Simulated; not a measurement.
# OsF2: what a guessed cell relaxes into, part 2 of 2

Aim: relax a trial structure of OsF2 and see where it ends.

DFT PBE, scalar-relativistic, plane waves, PAW. The steps go on from the part before.

### 4 Final relaxation

The end of the coarse run is made exact in the group found at a tolerance of 0.06 Å and reduced to its primitive cell. The moments had died out, so spin is switched off.

Input file input.yaml:

```yaml
crystal:
  lattice:
    - [3.9772822339, 0.0, 0.0]
    - [0.0, 3.9772822339, 0.0]
    - [0.0, 0.0, 2.4973529606]
  atoms:
    - { symbol: Os, position: [0.0, 0.0, 0.0] }
    - { symbol: F, position: [0.0, 0.5, 0.5] }
    - { symbol: F, position: [0.5, 0.0, 0.5] }
basis:
  ecutwfc: 420
kpoints:
  mp_grid: { grid: [12, 12, 18] }
hamiltonian:
  xc: pbe
scf:
  occupations: { method: gaussian, width: 0.1 }
output:
  forces: true
  stress: true
  eigenvalues: true
relax:
  adjacent_minimum: "off"
  f_tol: 0.01
  max_steps: 80
  cell: { stress_tol: 0.05 }
```

The run is started by

```bash
dft run input.yaml --threads 1 --pin off --max-ram 2048MiB --backend cpu --events-out ev --progress --plain --runs-dir out
```

What it wrote:

```text
Warning: RAYON_NUM_THREADS=1 ignored (pool sized by the plan → 1); use --threads N
Engine: dft, aarch64-unknown-linux-gnu
Pseudopotentials: kind: paw
Pseudopotential: Os, paw, valence charge 16, recommended cutoff 420 eV (normal), Os.paw
Pseudopotential: F, paw, valence charge 7, recommended cutoff 420 eV (normal), F.paw
Functional definition: PBE
  parameter kappa = 0.804
  parameter beta = 0.06672455060314922
  exchange = pbe_x(kappa = kappa, mu = beta*pi^2/3)
  correlation = pbe_c(beta = beta)
Crystal: 3 atoms, lattice volume = 39.505 Å³
Basis set: ecut = 420 eV, 785 PW (Γ), exchange–correlation on 54×54×36 points (8 copies of the dense FFT grid, shifted against one another)
Bands: 19, of which v1, the nominal top of the filled ones, is band 15 counted from 1 (14 counted from 0)
Symmetry: 16 space group operations
Space group: P4/mmm (ITA 123), of the structure as read, at distance tolerance 3.4e-5 Å
k-points: 280 of 2592
Non-local potential: Os, projectors of the file, l = 0: 3, l = 1: 2, l = 2: 2, l = 3: 1
Non-local potential: F, projectors of the file, l = 0: 2, l = 1: 2, l = 2: 1
PAW form: soft (Blöchl's): semilocal exchange-correlation on the pseudo side does not see the compensation charge
PAW one-centre angular grid: Os, 590 points (default); XC on 64 Gauss nodes
PAW one-centre angular grid: F, 110 points (default); XC on 64 Gauss nodes
Initial density: superposition of atomic densities (neutral atoms: chi_scale 0, normalization atom), corrected by the library's trained network
Initial wavefunctions: pseudopotential atomic-orbital guess
Functional: x = pbe(κ = 0.804, μ = 0.2195149727645171), c = pbe(β = 0.06672455060314922)
SCF iter   1: F=—  HF=-12995.714429 eV  |F-HF|=—  |Δ(HF+E_count)|=         —  Δρ=7.76e-3  dr2=2.15e-2  ethr=1.77e-3  ⟨swp⟩=5.6  Hψ=23017  notcnv=0
preconditioner: auto → LDOS  [metal: Δε(μ)=0.008 eV  Ē_g=11.862 eV  σ=0.100 eV  W_gap=0.05  n_scr=10 (ndim 8)  ℏωp=27.7 eV  f_vac=0.144  D(μ)=3.01/eV (n_scr^D=38)  β→1.0]
SCF iter   2: F=—  HF=-12995.710731 eV  |F-HF|=—  |Δ(HF+E_count)|=   3.70e-3  Δρ=3.18e-3  dr2=3.16e-3  ethr=7.18e-5  ⟨swp⟩=2.7  Hψ=11517  notcnv=0  defer=15
SCF iter   3: F=—  HF=-12995.710657 eV  |F-HF|=—  |Δ(HF+E_count)|=   7.38e-5  Δρ=1.31e-3  dr2=6.80e-4  ethr=1.05e-5  ⟨swp⟩=2.6  Hψ=9625  notcnv=0  defer=15
SCF iter   4: F=—  HF=-12995.710506 eV  |F-HF|=—  |Δ(HF+E_count)|=   1.51e-4  Δρ=6.13e-4  dr2=1.22e-4  ethr=2.27e-6  ⟨swp⟩=2.0  Hψ=9180  notcnv=0  defer=15
SCF iter   5: F=—  HF=-12995.710481 eV  |F-HF|=—  |Δ(HF+E_count)|=   2.51e-5  Δρ=1.75e-4  dr2=5.81e-6  ethr=4.05e-7  ⟨swp⟩=2.6  Hψ=8874  notcnv=0  defer=15
SCF iter   6: F=—  HF=-12995.710303 eV  |F-HF|=—  |Δ(HF+E_count)|=   1.77e-4  Δρ=3.46e-5  dr2=2.05e-7  ethr=1.94e-8  ⟨swp⟩=2.9  Hψ=9866  notcnv=0  defer=15
SCF iter   7: F=-12995.710304 eV  HF=-12995.710304 eV  |F-HF|=1.82e-9  |Δ(HF+E_count)|=   3.43e-7  Δρ=4.68e-6  dr2=4.92e-9  ethr=3.33e-10  ⟨swp⟩=6.0  Hψ=21772  notcnv=0
SCF 1 converged in 7 iterations: F = -12995.710304 eV  dr2 = 4.92e-9
relax step   1: F+E_penalty+E_count = -12995.71030370 eV  Δ(F+E_penalty+E_count) = +0.000e0 eV  max|allowed force component| = 4.733e-29 eV/Å  Δτ_max = 0.0000 Å  P = +1.309 GPa  Ω = 39.505 Å³  (7 SCF iters, dr2 threshold 1.00e-7 eV, accepted)
Crystal: 3 atoms, lattice volume = 39.923 Å³
Initial density: handed on by an earlier stage of this run
Initial wavefunctions: those handed on with the density
iter 1 solved again at ethr=1.25e-5 eV; its pass at ethr=3.10e-3 eV (dr2=3.74e-3 eV) is discarded
SCF iter   1: F=—  HF=-12995.711163 eV  |F-HF|=—  |Δ(HF+E_count)|=         —  Δρ=2.50e-3  dr2=3.66e-3  ethr=1.25e-5  ⟨swp⟩=2.0  Hψ=27728  notcnv=0
preconditioner: auto → LDOS  [metal: Δε(μ)=0.008 eV  Ē_g=11.755 eV  σ=0.100 eV  W_gap=0.04  n_scr=10 (ndim 8)  ℏωp=27.6 eV  f_vac=0.149  D(μ)=3.01/eV (n_scr^D=38)  β→1.0]
SCF iter   2: F=—  HF=-12995.710313 eV  |F-HF|=—  |Δ(HF+E_count)|=   8.50e-4  Δρ=1.18e-3  dr2=6.59e-4  ethr=1.22e-5  ⟨swp⟩=1.7  Hψ=5523  notcnv=0
SCF iter   3: F=—  HF=-12995.710253 eV  |F-HF|=—  |Δ(HF+E_count)|=   5.99e-5  Δρ=3.51e-4  dr2=3.45e-5  ethr=2.20e-6  ⟨swp⟩=2.3  Hψ=6969  notcnv=0
SCF iter   4: F=—  HF=-12995.710070 eV  |F-HF|=—  |Δ(HF+E_count)|=   1.82e-4  Δρ=1.66e-4  dr2=7.30e-6  ethr=1.15e-7  ⟨swp⟩=2.0  Hψ=9283  notcnv=0
SCF iter   5: F=-12995.710068 eV  HF=-12995.710068 eV  |F-HF|=1.01e-8  |Δ(HF+E_count)|=   1.95e-6  Δρ=1.98e-5  dr2=6.60e-8  ethr=1.00e-9  ⟨swp⟩=3.4  Hψ=24277  notcnv=0
SCF 2 converged in 5 iterations: F = -12995.710068 eV  dr2 = 6.60e-8
relax step   2: F+E_penalty+E_count = -12995.71006850 eV  Δ(F+E_penalty+E_count) = +2.352e-4 eV  max|allowed force component| = 1.492e-29 eV/Å  Δτ_max = 0.0000 Å  P = -0.248 GPa  Ω = 39.923 Å³  energy of the carried Pulay correction = -1.629e-3 eV  (5 SCF iters, dr2 threshold 3.00e-7 eV, accepted)
Crystal: 3 atoms, lattice volume = 39.868 Å³
iter 1 solved again at ethr=1.32e-7 eV; its pass at ethr=3.10e-3 eV (dr2=3.95e-5 eV) is discarded
SCF iter   1: F=—  HF=-12995.710538 eV  |F-HF|=—  |Δ(HF+E_count)|=         —  Δρ=2.57e-4  dr2=4.07e-5  ethr=1.32e-7  ⟨swp⟩=2.1  Hψ=27527  notcnv=0
preconditioner: auto → LDOS  [metal: Δε(μ)=0.004 eV  Ē_g=11.740 eV  σ=0.100 eV  W_gap=0.02  n_scr=10 (ndim 8)  ℏωp=27.6 eV  f_vac=0.146  D(μ)=2.92/eV (n_scr^D=38)  β→1.0]
SCF iter   2: F=—  HF=-12995.710353 eV  |F-HF|=—  |Δ(HF+E_count)|=   1.85e-4  Δρ=2.50e-4  dr2=1.60e-5  ethr=1.32e-7  ⟨swp⟩=2.6  Hψ=8524  notcnv=0
SCF iter   3: F=—  HF=-12995.710351 eV  |F-HF|=—  |Δ(HF+E_count)|=   2.43e-6  Δρ=8.68e-5  dr2=3.77e-6  ethr=5.32e-8  ⟨swp⟩=2.4  Hψ=9463  notcnv=0
SCF iter   4: F=—  HF=-12995.710350 eV  |F-HF|=—  |Δ(HF+E_count)|=   6.14e-7  Δρ=2.95e-5  dr2=6.45e-7  ethr=1.26e-8  ⟨swp⟩=1.0  Hψ=5320  notcnv=0
SCF iter   5: F=-12995.710350 eV  HF=-12995.710350 eV  |F-HF|=3.08e-8  |Δ(HF+E_count)|=   1.74e-7  Δρ=8.02e-6  dr2=3.72e-8  ethr=1.00e-9  ⟨swp⟩=5.2  Hψ=20408  notcnv=0
SCF 3 converged in 5 iterations: F = -12995.710350 eV  dr2 = 3.72e-8
relax step   3: F+E_penalty+E_count = -12995.71034998 eV  Δ(F+E_penalty+E_count) = -2.815e-4 eV  max|allowed force component| = 1.045e-29 eV/Å  Δτ_max = 0.0000 Å  P = -0.007 GPa  Ω = 39.868 Å³  energy of the carried Pulay correction = -1.409e-3 eV  (5 SCF iters, dr2 threshold 3.00e-7 eV, accepted)
Initial wavefunctions: pseudopotential atomic-orbital guess (no wavefunctions were taken with the density)
iter 1 solved again at ethr=1.43e-7 eV; its pass at ethr=3.10e-3 eV (dr2=4.28e-5 eV) is discarded
SCF iter   1: F=—  HF=-12995.711932 eV  |F-HF|=—  |Δ(HF+E_count)|=         —  Δρ=1.27e-4  dr2=6.41e-7  ethr=1.43e-7  ⟨swp⟩=3.7  Hψ=38321  notcnv=0
preconditioner: auto → LDOS  [metal: Δε(μ)=0.004 eV  Ē_g=11.743 eV  σ=0.100 eV  W_gap=0.02  n_scr=10 (ndim 8)  ℏωp=27.6 eV  f_vac=0.147  D(μ)=2.93/eV (n_scr^D=38)  β→1.0]
SCF iter   2: F=—  HF=-12995.711836 eV  |F-HF|=—  |Δ(HF+E_count)|=   9.61e-5  Δρ=4.97e-5  dr2=4.91e-7  ethr=2.14e-9  ⟨swp⟩=2.0  Hψ=8419  notcnv=0
SCF iter   3: F=—  HF=-12995.711836 eV  |F-HF|=—  |Δ(HF+E_count)|=   2.28e-7  Δρ=7.69e-6  dr2=2.12e-8  ethr=1.64e-9  ⟨swp⟩=2.0  Hψ=7419  notcnv=0
SCF iter   4: F=—  HF=-12995.711836 eV  |F-HF|=—  |Δ(HF+E_count)|=   1.06e-7  Δρ=4.81e-6  dr2=6.57e-9  ethr=7.08e-11  ⟨swp⟩=2.7  Hψ=9014  notcnv=0
SCF iter   5: F=—  HF=-12995.711836 eV  |F-HF|=—  |Δ(HF+E_count)|=  5.69e-10  Δρ=1.91e-6  dr2=1.34e-9  ethr=2.19e-11  ⟨swp⟩=1.0  Hψ=5397  notcnv=0
SCF iter   6: F=—  HF=-12995.711836 eV  |F-HF|=—  |Δ(HF+E_count)|=  2.27e-10  Δρ=4.13e-7  dr2=5.89e-11  ethr=4.46e-12  ⟨swp⟩=2.1  Hψ=7644  notcnv=0
SCF iter   7: F=-12995.711836 eV  HF=-12995.711836 eV  |F-HF|=1.82e-12  |Δ(HF+E_count)|=  2.91e-11  Δρ=6.85e-8  dr2=7.34e-13  ethr=1.00e-12  ⟨swp⟩=6.0  Hψ=22897  notcnv=0
SCF 4 converged in 7 iterations: F = -12995.711836 eV  dr2 = 7.34e-13
relax step   4: F+E_penalty+E_count = -12995.71183578 eV  Δ(F+E_penalty+E_count) = -1.486e-3 eV  max|allowed force component| = 9.992e-30 eV/Å  Δτ_max = 0.0000 Å  P = +0.070 GPa  Ω = 39.868 Å³  stress off target by 9.04e-2 GPa  SCF on the basis re-selected at this cell (its energy is not comparable with the rows above)  (7 SCF iters)
basis re-selected at this cell: Δ(F+E_penalty+E_count) = -1.486e-3 eV, ΔP = +0.077 GPa vs the last step (what re-selecting the basis moved, of the pressure what is left beyond the Pulay correction that the steps carried, after the strain that the cell walked since its last selection, with what the two solves' SCF thresholds leave and, on support functions, any second-order correction that the steps lacked; it is no measure of the basis error at this ecutwfc). This SCF's stress stands 9.04e-2 GPa from its target on what of the cell is left free (relax.cell.stress_tol is 5.00e-2 GPa) and its largest allowed force component is 9.99e-30 eV/Å (relax.f_tol is 1.00e-2 eV/Å): not within both, so this SCF does not close the relaxation
Crystal: 3 atoms, lattice volume = 39.890 Å³
iter 1 solved again at ethr=5.70e-8 eV; its pass at ethr=3.10e-3 eV (dr2=1.71e-5 eV) is discarded
SCF iter   1: F=—  HF=-12995.711940 eV  |F-HF|=—  |Δ(HF+E_count)|=         —  Δρ=2.09e-4  dr2=1.78e-5  ethr=5.70e-8  ⟨swp⟩=2.5  Hψ=27409  notcnv=0
preconditioner: auto → LDOS  [metal: Δε(μ)=0.007 eV  Ē_g=11.740 eV  σ=0.100 eV  W_gap=0.04  n_scr=10 (ndim 8)  ℏωp=27.6 eV  f_vac=0.148  D(μ)=2.95/eV (n_scr^D=38)  β→1.0]
SCF iter   2: F=—  HF=-12995.711761 eV  |F-HF|=—  |Δ(HF+E_count)|=   1.79e-4  Δρ=9.38e-5  dr2=3.71e-6  ethr=5.70e-8  ⟨swp⟩=2.2  Hψ=6795  notcnv=0
SCF iter   3: F=—  HF=-12995.711761 eV  |F-HF|=—  |Δ(HF+E_count)|=   2.12e-7  Δρ=9.38e-5  dr2=2.16e-6  ethr=1.24e-8  ⟨swp⟩=2.0  Hψ=8896  notcnv=0
SCF iter   4: F=—  HF=-12995.711760 eV  |F-HF|=—  |Δ(HF+E_count)|=   5.32e-7  Δρ=1.20e-5  dr2=3.84e-8  ethr=7.20e-9  ⟨swp⟩=2.0  Hψ=8889  notcnv=0
SCF iter   5: F=-12995.711760 eV  HF=-12995.711760 eV  |F-HF|=6.00e-11  |Δ(HF+E_count)|=   2.06e-8  Δρ=1.15e-6  dr2=2.68e-10  ethr=6.82e-11  ⟨swp⟩=5.4  Hψ=20333  notcnv=0
SCF 5 converged in 5 iterations: F = -12995.711760 eV  dr2 = 2.68e-10
relax step   5: F+E_penalty+E_count = -12995.71176047 eV  Δ(F+E_penalty+E_count) = +7.532e-5 eV  max|allowed force component| = 1.052e-29 eV/Å  Δτ_max = 0.0000 Å  P = +0.007 GPa  Ω = 39.890 Å³  energy of the carried Pulay correction = -8.327e-5 eV  (5 SCF iters, dr2 threshold 2.04e-8 eV, accepted)
iter 1 solved again at ethr=1.39e-7 eV; its pass at ethr=3.10e-3 eV (dr2=4.16e-5 eV) is discarded
SCF iter   1: F=—  HF=-12995.712039 eV  |F-HF|=—  |Δ(HF+E_count)|=         —  Δρ=9.11e-6  dr2=5.71e-9  ethr=1.39e-7  ⟨swp⟩=3.7  Hψ=38471  notcnv=0
eigensolver tolerance schedule: the retry pair's looser diagonalisation over-reported the residual by 7285.45 of it (diagonalisation noise at 0.48 of the residual, at the tolerance the schedule requests for it); recorded, not acted on — ethr = c·dr2/N_el stays at c = 1.0e-1
preconditioner: auto → LDOS  [metal: Δε(μ)=0.006 eV  Ē_g=11.738 eV  σ=0.100 eV  W_gap=0.03  n_scr=10 (ndim 8)  ℏωp=27.6 eV  f_vac=0.148  D(μ)=2.95/eV (n_scr^D=38)  β→1.0]
SCF iter   2: F=—  HF=-12995.711860 eV  |F-HF|=—  |Δ(HF+E_count)|=   1.78e-4  Δρ=5.89e-6  dr2=5.50e-9  ethr=1.90e-11  ⟨swp⟩=3.1  Hψ=12199  notcnv=0
SCF iter   3: F=—  HF=-12995.711860 eV  |F-HF|=—  |Δ(HF+E_count)|=   3.88e-9  Δρ=1.92e-6  dr2=4.85e-10  ethr=1.83e-11  ⟨swp⟩=2.1  Hψ=7058  notcnv=0
SCF iter   4: F=—  HF=-12995.711860 eV  |F-HF|=—  |Δ(HF+E_count)|=   1.62e-9  Δρ=5.78e-7  dr2=7.75e-11  ethr=1.62e-12  ⟨swp⟩=2.0  Hψ=7983  notcnv=0
SCF iter   5: F=-12995.711860 eV  HF=-12995.711860 eV  |F-HF|=1.82e-12  |Δ(HF+E_count)|=  1.82e-11  Δρ=1.66e-7  dr2=5.73e-12  ethr=1.00e-12  ⟨swp⟩=6.3  Hψ=25337  notcnv=0
SCF 6 converged in 5 iterations: F = -12995.711860 eV  dr2 = 5.73e-12
relax step   6: F+E_penalty+E_count = -12995.71186019 eV  Δ(F+E_penalty+E_count) = -9.973e-5 eV  max|allowed force component| = 6.048e-30 eV/Å  Δτ_max = 0.0000 Å  P = +0.009 GPa  Ω = 39.890 Å³  stress off target by 1.59e-2 GPa  SCF on the basis re-selected at this cell (its energy is not comparable with the rows above)  (5 SCF iters)
basis re-selected at this cell: Δ(F+E_penalty+E_count) = -9.973e-5 eV, ΔP = +0.002 GPa vs the last step (what re-selecting the basis moved, of the pressure what is left beyond the Pulay correction that the steps carried, after the strain that the cell walked since its last selection, with what the two solves' SCF thresholds leave and, on support functions, any second-order correction that the steps lacked; it is no measure of the basis error at this ecutwfc). This SCF's stress stands 1.59e-2 GPa from its target on what of the cell is left free (relax.cell.stress_tol is 5.00e-2 GPa) and its largest allowed force component is 6.05e-30 eV/Å (relax.f_tol is 1.00e-2 eV/Å): within both
SCF converged after 5 iterations
Free energy (F): -12995.711860 eV
Harris-Foulkes:  -12995.711860 eV  (|F-HF|=1.82e-12)
Internal energy: -12995.697133 eV  (E = F + TS)
E sigma→0 (E₀):  -12995.704497 eV
Entropy (-TS):   -0.014727 eV (-4.909 meV/atom)
Fermi energy:    10.360411 eV
--- Per-component energies (eV) ---
  E_band       = -315.822215
  E_kinetic    = 977.295588
  E_local      = -2688.797698  (includes V_loc(G=0)·N_el)
  E_nonlocal   = 143.490167
  E_hartree    = 1038.328522
  E_xc         = -422.893033
  E_vxc        = -483.862530  (∫ρ·V_xc dr)
  E_paw        = -9411.877870  (= ΣΔE_a)
  E_vpaw       = -340.608761  (= ΣTr[D̂ρ^β])
  E_aug_tail   = 0.003991  (compensation charges beyond the density's cutoff)
  E_ewald      = -2631.246801
  E_smearing   = -0.014727  (= −TS)
  E_closure    = -0.000000  (closes the sum)
  Σ components = -12995.711860   (vs F -12995.711860, Δ=0.00e0)
--- Forces (eV/Å), atoms counted from 1 ---
  atom   1  Os     0.00000000     0.00000000     0.00000000
  atom   2  F      0.00000000    -0.00000000     0.00000000
  atom   3  F      0.00000000     0.00000000     0.00000000
  max |Σ_I F_I| component: 1.18e-29 eV/Å
--- Stress (GPa, compression-positive) ---
        0.015869       0.000000       0.000000
        0.000000       0.015869       0.000000
        0.000000       0.000000      -0.004445
  P = ⅓ Tr σ = 0.0091 GPa (0.091 kbar)
--- Band table (eV; the first three rows and the last of 280) ---
  k-point 0: bands = ["-75.9230", "-35.2555", "-35.2555", "-35.0751", "-14.4514", "-13.9536", "3.3869", "3.3869", "4.3448", "5.3963", "5.3963", "5.9843", "6.1937", "8.8934", "9.7025", "10.3459", "11.2941", "11.2941", "19.2322"]
  k-point 1: bands = ["-75.9202", "-35.2515", "-35.2515", "-35.1137", "-14.4302", "-13.9372", "3.3513", "3.3513", "4.5345", "5.4068", "5.4068", "5.8115", "6.0314", "8.9217", "9.8225", "10.5118", "11.2517", "11.2517", "19.2928"]
  k-point 2: bands = ["-75.9121", "-35.2397", "-35.2397", "-35.2238", "-14.3689", "-13.8895", "3.2458", "3.2458", "5.0168", "5.4381", "5.4381", "5.4489", "5.6113", "9.0040", "10.1212", "10.9404", "11.1413", "11.1413", "19.4744"]
  k-point 279: bands = ["-75.8292", "-36.2710", "-35.1245", "-35.1245", "-13.6412", "-13.6412", "3.2883", "3.3999", "3.3999", "4.7874", "4.9212", "6.3195", "7.4201", "7.4201", "9.3792", "9.7944", "10.8801", "19.7625", "20.0394"]
--- Relaxed structure (4 steps of the walk, 4 accepted, 2 SCFs on fresh bases) ---
  F+E_penalty+E_count = -12995.71186019 eV   max|allowed force component| = 6.048e-30 eV/Å   (the final SCF, on the basis selected at the relaxed cell)
  cell:  # Å, volume = 39.8900 Å³
    - [3.993826483353139, -2.1788183730208996e-34, 0.0]
    - [-2.1788183730208996e-34, 3.993826483353139, 0.0]
    - [0.0, 0.0, 2.500836502520763]
  atoms:
    - { symbol: Os, position: [2.7982878405569163e-35, 2.0491616351071637e-36, 0.0] }
    - { symbol: F, position: [-3.194327733495897e-35, 0.5, 0.5] }
    - { symbol: F, position: [0.5, -7.06566694566758e-36, 0.5] }
```

It took 66 s on 1 thread of Arm Neoverse V2, shared host; peak memory 0.44 GiB.

The steps of the relaxation:

| step | energy from step 1 (eV/cell) | largest force component (eV/Å) | pressure (GPa) | volume (Å³) |
| --- | --- | --- | --- | --- |
| 1 | 0.0000 | 0.0000 | 1.31 | 39.51 |
| 2 | 0.0002 | 0.0000 | -0.25 | 39.92 |
| 3 | 0.0000 | 0.0000 | -0.01 | 39.87 |
| 4 | -0.0015 | 0.0000 | 0.07 | 39.87 |
| 5 | -0.0015 | 0.0000 | 0.01 | 39.89 |
| 6 | -0.0016 | 0.0000 | 0.01 | 39.89 |

Step 1 is the start. Steps 4, 6 each repeat the geometry before them on a plane-wave basis chosen anew, so the energy can jump there without any move.

|  | before | after | change |
| --- | --- | --- | --- |
| a (Å) | 3.977 | 3.994 | +0.4 % |
| b (Å) | 3.977 | 3.994 | +0.4 % |
| c (Å) | 2.497 | 2.501 | +0.1 % |
| volume (Å³/atom) | 13.17 | 13.30 | +1.0 % |
| shortest distance (Å) | 2.348 | 2.356 | +0.3 % |
| space group (0.01 Å) | P4/mmm | P4/mmm | same |

Forces and stress were held to the start's 16 operations: a distortion of lower symmetry was not tested.

### 5 Outcome

This closing draws on all 2 parts. Changes of volume or cell count from the first structure of part 1.

| quantity | value |
| --- | --- |
| symmetry at the end (tolerance 0.05 Å) | space group P4/mmm (No. 123) |
| conventional cell | a = 3.994 Å, b = 3.994 Å, c = 2.501 Å, α = 90.00°, β = 90.00°, γ = 90.00° |
| volume | 13.30 Å³/atom |
| energy over the elements (uncorrected; H, N, O, F and Cl as molecules) | +0.01 eV/atom |
| gap on the mesh | none (metal) |

**Reading.** The space group P4/mmm (No. 123) is kept, and the volume per atom grows by 14.2 % from the first guess. The formation energy of this structure is too near zero to say whether it is bound against the elements. No finished test with a distortion of lower symmetry is shown, so the end may be a saddle point. Spin-orbit coupling is left out for Os. A spin-polarised run here lost its starting moments, which speaks against magnetism, though one start doesn't rule it out. Other magnetic orders were not searched.
